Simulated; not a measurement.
# SnTe2: how the settings move a single-point run

Aim: see which settings change the result for SnTe2, by how much, and at what cost. The cell is built on a prototype (fluorite) and needn't be the phase found in nature.

Method: reference: DFT, HSE06, plane waves, PAW.

1 further run of the same task is left out (it didn't finish). Runs told in other sessions of the task aren't counted.

### Step 1. Starting point

The structure is cubic, space group Fm-3m (No. 225). Conventional cell: a = 7.402 Å, b = 7.402 Å, c = 7.402 Å, α = 90.00°, β = 90.00°, γ = 90.00°. Sn (site symmetry m-3m) is surrounded by 8 Te at 3.21 Å. Te (site symmetry -43m) is surrounded by 4 Sn at 3.21 Å.

As a file:

```xyz
3
Lattice="0.0000 3.7010 3.7010 3.7010 0.0000 3.7010 3.7010 3.7010 0.0000" Properties=species:S:1:pos:R:3 pbc="T T T"
Sn    0.0000    0.0000    0.0000
Te    1.8505    1.8505    1.8505
Te    5.5516    5.5516    5.5516
```

### Step 2. The reference run

Contents of input.yaml:

```yaml
crystal:
  lattice:
    - [0.0, 3.7010376726, 3.7010376726]
    - [3.7010376726, 0.0, 3.7010376726]
    - [3.7010376726, 3.7010376726, 0.0]
  atoms:
    - { symbol: Sn, position: [0.0, 0.0, 0.0] }
    - { symbol: Te, position: [0.25, 0.25, 0.25] }
    - { symbol: Te, position: [0.75, 0.75, 0.75] }
kpoints:
  mp_grid: { grid: [4, 4, 4] }
hamiltonian:
  xc: hse06
scf:
  occupations: { method: fermi_dirac, width: 0.02 }
  n_extra_bands: 4
output:
  forces: true
  stress: true
  eigenvalues: true
  write_density: true
  write_potential: true
  elf: true
  volumetric_format: npy
```

On the command line:

```sh
$ dft run input.yaml --threads 4 --pin off --max-ram 3686MiB --backend cpu --events-out ev --progress --plain --runs-dir out
```

Output, cut to the lines that bear on the results:

```text
Warning: output.stress: scf.convergence.dr2_threshold = 1e-7 eV (the SCF's general default) is looser than the 3e-10 eV advised for a printed stress (1e-10 eV for each atom of the cell: 3). What an SCF threshold leaves in a stress goes as its square root, and in the free energy as the [...]
Warning: output.stress: scf.exx.energy_threshold = 1e-6 eV is looser than the 3e-8 eV advised for a stress under a hybrid functional (1e-8 eV for each atom of the cell: 3). Every SCF of the exchange loop can meet its threshold on dr2 while the loop round them stops early: no threshold on [...]
Warning: RAYON_NUM_THREADS=4 ignored (pool sized by the plan → 4); use --threads N
scf.n_extra_bands = 4 over 23 filled bands (N_el = 46.0): the run solves 27 bands
[...]
Pseudopotentials: kind: paw
Pseudopotential: Sn, paw, valence charge 14, recommended cutoff 420 eV (normal), Sn.paw
Pseudopotential: Te, paw, valence charge 16, recommended cutoff 420 eV (normal), Te.paw
Functional definition: HSE06
[...]
Crystal: 3 atoms, lattice volume = 101.391 Å³
Basis set: ecut = 420 eV, 1989 PW (Γ), exchange–correlation on 72×72×72 points (8 copies of the dense FFT grid, shifted against one another)
Bands: 27, of which v1, the nominal top of the filled ones, is band 23 counted from 1 (22 counted from 0)
Symmetry: 48 space group operations
Space group: Fm-3m (ITA 225), of the structure as read, at distance tolerance 4.7e-5 Å
k-points: 8 of 64
[...]
SCF iter   1: F=—  HF=-19983.702629 eV  |F-HF|=—  |Δ(HF+E_count)|=         —  Δρ=1.89e-3  dr2=2.12e-3  ethr=1.77e-3  ⟨swp⟩=6.5  Hψ=818  notcnv=0
[...]
Frozen-core exchange: fock
[...]
SCF 2 stopped early in 4 iterations: F = -19996.260080 eV  dr2 = 2.71e-6
hybrid outer 1: dexx = +5.700e-3 eV, tail = 1.29e-4 eV
[...]
Frozen-core exchange: fock
[...]
SCF iter   4: F=-19996.259905 eV  HF=-19996.259905 eV  |F-HF|=2.99e-9  |Δ(HF+E_count)|=  8.69e-10  Δρ=1.50e-6  dr2=2.96e-9  ethr=8.62e-11  ⟨swp⟩=4.0  Hψ=605  notcnv=0
[...]
hybrid outer 2: dexx = +5.678e-7 eV, tail = 1.83e-8 eV, Δε = 1.68e-3 eV (about 5.11e-5 eV left of the loop's levels)
hybrid SCF converged: 2 outer / 8 inner (+7 warm-up), last move |dexx| = 5.68e-7 eV, tail = 1.83e-8 eV
Stability not checked: this state was not tested for a lower state beside it, because the functional holds exact exchange (a hybrid, or Hartree-Fock), whose exchange loop this test does not read (fock_operator; see scf.lower_state_search)
Free energy (F): -19996.259905 eV
Frozen-core exchange: fock
[...]
E sigma→0 (E₀):  -19996.256032 eV
Entropy (-TS):   -0.007746 eV (-2.582 meV/atom)
Fermi energy:    7.953055 eV
[...]
--- Forces (eV/Å), atoms counted from 1 ---
  atom   1  Sn    -0.00000000     0.00000000    -0.00000000
  atom   2  Te    -0.00000000    -0.00000000     0.00000000
  atom   3  Te    -0.00000000     0.00000000     0.00000000
[...]
--- Stress (GPa, compression-positive) ---
       -0.394319       0.000000      -0.000000
        0.000000      -0.394319      -0.000000
        0.000000       0.000000      -0.394319
  P = ⅓ Tr σ = -0.3943 GPa (-3.943 kbar)
--- Band table (eV; the first three rows and the last of 8) ---
  k-point 0: bands = ["-31.4473", "-31.4473", "-31.4455", "-31.4455", "-31.4455", "-31.4388", "-31.4388", "-31.4388", "-31.4279", "-31.4279", "-15.5460", "-15.5460", "-15.5460", "-15.5263", "-15.5263", "-5.7925", "-2.4998", "3.2343", "4.9060", "4.9060", "4.9060", "6.3876", "6.3876", [...]
[...]
```

Wall time 26 s (4 threads of Arm Neoverse N1, shared host); peak memory 1.4 GiB.

### Step 3. Changing settings: mp_grid.grid [2, 2, 2]

input.yaml: that of step 2 with these lines changed.

```diff
@@ -10,3 +10,3 @@
 kpoints:
-  mp_grid: { grid: [4, 4, 4] }
+  mp_grid: { grid: [2, 2, 2] }
 hamiltonian:
@@ -20,5 +20 @@
   eigenvalues: true
-  write_density: true
-  write_potential: true
-  elf: true
-  volumetric_format: npy
```

On the command line:

```sh
$ dft run input.yaml --threads 4 --pin off --max-ram 3686MiB --backend cpu --events-out ev --progress --plain --runs-dir out
```

Output, cut to the lines that bear on the results:

```text
Warning: output.stress: scf.convergence.dr2_threshold = 1e-7 eV (the SCF's general default) is looser than the 3e-10 eV advised for a printed stress (1e-10 eV for each atom of the cell: 3). What an SCF threshold leaves in a stress goes as its square root, and in the free energy as the [...]
Warning: output.stress: scf.exx.energy_threshold = 1e-6 eV is looser than the 3e-8 eV advised for a stress under a hybrid functional (1e-8 eV for each atom of the cell: 3). Every SCF of the exchange loop can meet its threshold on dr2 while the loop round them stops early: no threshold on [...]
Warning: RAYON_NUM_THREADS=4 ignored (pool sized by the plan → 4); use --threads N
scf.n_extra_bands = 4 over 23 filled bands (N_el = 46.0): the run solves 27 bands
[...]
Pseudopotentials: kind: paw
Pseudopotential: Sn, paw, valence charge 14, recommended cutoff 420 eV (normal), Sn.paw
Pseudopotential: Te, paw, valence charge 16, recommended cutoff 420 eV (normal), Te.paw
Functional definition: HSE06
[...]
Crystal: 3 atoms, lattice volume = 101.391 Å³
Basis set: ecut = 420 eV, 1989 PW (Γ), exchange–correlation on 72×72×72 points (8 copies of the dense FFT grid, shifted against one another)
[...]
hybrid outer 1: dexx = +6.970e-3 eV, tail = 1.33e-4 eV
[...]
Frozen-core exchange: fock
[...]
SCF iter   6: F=-19997.191575 eV  HF=-19997.191575 eV  |F-HF|=1.51e-9  |Δ(HF+E_count)|=   1.43e-8  Δρ=1.11e-6  dr2=2.83e-9  ethr=1.91e-11  ⟨swp⟩=4.0  Hψ=229  notcnv=0
[...]
hybrid outer 2: dexx = +5.546e-7 eV, tail = 1.61e-8 eV, Δε = 5.00e-3 eV (about 1.47e-4 eV left of the loop's levels)
hybrid SCF converged: 2 outer / 13 inner (+8 warm-up), last move |dexx| = 5.55e-7 eV, tail = 1.61e-8 eV
Stability not checked: this state was not tested for a lower state beside it, because the functional holds exact exchange (a hybrid, or Hartree-Fock), whose exchange loop this test does not read (fock_operator; see scf.lower_state_search)
Free energy (F): -19997.191575 eV
Frozen-core exchange: fock
[...]
E sigma→0 (E₀):  -19997.184816 eV
Entropy (-TS):   -0.013517 eV (-4.506 meV/atom)
Fermi energy:    8.455603 eV
[...]
--- Forces (eV/Å), atoms counted from 1 ---
  atom   1  Sn     0.00000000     0.00000000     0.00000000
  atom   2  Te     0.00000000     0.00000000     0.00000000
  atom   3  Te    -0.00000000     0.00000000     0.00000000
[...]
--- Stress (GPa, compression-positive) ---
       -4.334973      -0.000000      -0.000000
       -0.000000      -4.334973       0.000000
       -0.000000       0.000000      -4.334973
  P = ⅓ Tr σ = -4.3350 GPa (-43.350 kbar)
--- Band table (eV) ---
[... band rows left out ...]
[...]
```

It took 8.5 s on 4 threads of Arm Neoverse N1, shared host; peak memory 0.58 GiB.

Changing the k-point mesh moves the energy by -310.6 meV/atom, and the pressure goes from -0.4 to -4.3 GPa. Sampling errors of the energy have no fixed sign.

### Step 4. Comparison

```tsv
run	ending	energy change	pressure (GPa)	gap (eV)	force (eV/Å)	cycles	time
reference	converged	0	-0.4	0.00	0.00	15	26 s
1: mp_grid.grid [2, 2, 2]	converged	-310.6 meV/atom	-4.3	0.00	0.00	21	8.5 s
```

Times don't compare one to one where runs were asked for different outputs or read a saved state (see the inputs); cycles may leave out searches for a lower state.

Residual by cycle in the longest SCF loop of each run; runs are numbered as in the table. The quantity is the density residual dr2, in eV.

```tsv
cycle	reference	run 1
1	0.00212	0.0357
2	6.6e-4	0.00468
3	2.3e-4	7.1e-4
4	7.7e-7	6.9e-5
5	1.1e-7	2.0e-6
6	3.5e-9	3.5e-8
7	2.0e-10	2.1e-9
8	-	4.0e-11
```

What this shows: Changing the k-point mesh moves the energy by -310.6 meV/atom, and the pressure goes from -0.4 to -4.3 GPa. The energy is not variational in the mesh, so the sign tells nothing.
